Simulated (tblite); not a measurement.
# How the settings of tblite move a run on MgGeAs2

Simulated with tblite 0.8.0. This is a test of settings. The cell was built from a prototype and was relaxed with r2SCAN in plane waves (unnamed code). It may be hypothetical. All runs are without spin polarisation.

The symmetry is P-4m2 (No. 115, tetragonal); conventional cell a = 4.027 Å, c = 6.078 Å, 24.64 Å³ an atom. Mg has 4 As at 2.58 Å; As has 2 Ge at 2.47 Å and 2 Mg at 2.58 Å; Ge has 4 As at 2.47 Å.

The base run uses GFN1-xTB on a cluster of 72 atoms.

```python
import json
from ase import Atoms
from ase.build import make_supercell
from ase.units import Bohr, GPa, Hartree
from tblite.interface import Calculator

atoms = Atoms(['Mg', 'As', 'Ge', 'As'],
              cell=[[4.027081, 0.0, -0.0], [0.0, 4.027081, 0.0], [-0.0, 0.0, 6.0779]],
              scaled_positions=[[0.0, 0.0, -0.0], [0.0, 0.5, 0.264232], [0.5, 0.5, 0.5], [0.5, 0.0, 0.735768]],
              pbc=True)
cluster = make_supercell(atoms, [[3, 0, 0], [0, 3, 0], [0, 0, 2]])
calc = Calculator('GFN1-xTB', cluster.numbers, cluster.positions / Bohr, lattice=cluster.cell[:] / Bohr, periodic=cluster.pbc)
calc.set('temperature', 0.02 / Hartree)
calc.set('max-iter', 150)
res = calc.singlepoint()
levels = res.get('orbital-energies') * Hartree
nv = round(res.get('orbital-occupations').sum() / 2)
cells = len(cluster) // len(atoms)
out = {'energy_per_cell': res.get('energy') * Hartree / cells, 'homo': levels[nv - 1], 'lumo': levels[nv],
       'stress': (-res.get('virial') * Hartree / cluster.get_volume() / GPa).tolist(), 'charges': res.get('charges')[:len(atoms)].tolist(), 'electrons': 2 * nv / cells}
json.dump(out, open('results.json', 'w'))
for key, value in out.items():
    print(key, value)
```

Command: `python run.py`. It took 6.2 s on 1 thread of Arm Neoverse V1, with other jobs on the host, peak memory 0.14 GiB.

It converged with no gap at the points read and a pressure of -3.03 GPa (positive in compression). xTB was fitted to molecules, so gaps, charges and pressures of solids can be far off.

Each further run moved one setting: accuracy (scale of the thresholds); temperature (electronic temperature in eV); mixer-damping (damping of the charge mixer); max-iter (limit on cycles); cluster (size of the cluster in conventional cells). Changes are from the base run, which isn't itself converged in every setting; energies of another Hamiltonian, functional, basis or charge aren't compared, and those at a high electronic temperature are mostly its entropy term.

| setting | how it ended | gap change (eV) | energy change (meV/atom) | pressure change (GPa) | time (s) |
| --- | --- | --- | --- | --- | --- |
| accuracy = 10.0 | converged | 0.00 | 0.0 | 0.00 | 5.4 |
| temperature = 0.001 | converged | 0.00 | 0.7 | 0.00 | 7.3 |
| mixer-damping = 0.7 | converged | 0.00 | 0.0 | 0.00 | 6.7 |
| max-iter = 5 (poor on purpose) | not converged | – | – | – | 4.8 |
| cluster = 1x1x1 (poor on purpose) | converged | 0.00 | 3058.1 | 43.20 | 0.9 |

accuracy = 10.0 changes nothing that matters here. temperature = 0.001 changes nothing that matters here. mixer-damping = 0.7 changes nothing that matters here. With max-iter = 5 the cycle ended unconverged.

The end of the log, shortened, for max-iter = 5:

```
------------------------------------------------------------
  cycle        total energy    energy error   density error
------------------------------------------------------------
      1     -127.9221101767  -1.2764349E+02   5.3953042E-01
      2     -114.1533023193   1.3768808E+01   8.1402448E-01
      3     -126.2941378666  -1.2140836E+01   3.9998408E-01
      4     -128.6797713633  -2.3856335E+00   2.5334743E-01
      5     -130.6347688241  -1.9549975E+00   1.0503937E-01
------------------------------------------------------------
 total:                                   4.101 sec
tblite.exceptions.TBLiteRuntimeError: SCF not converged in 5 cycles
```

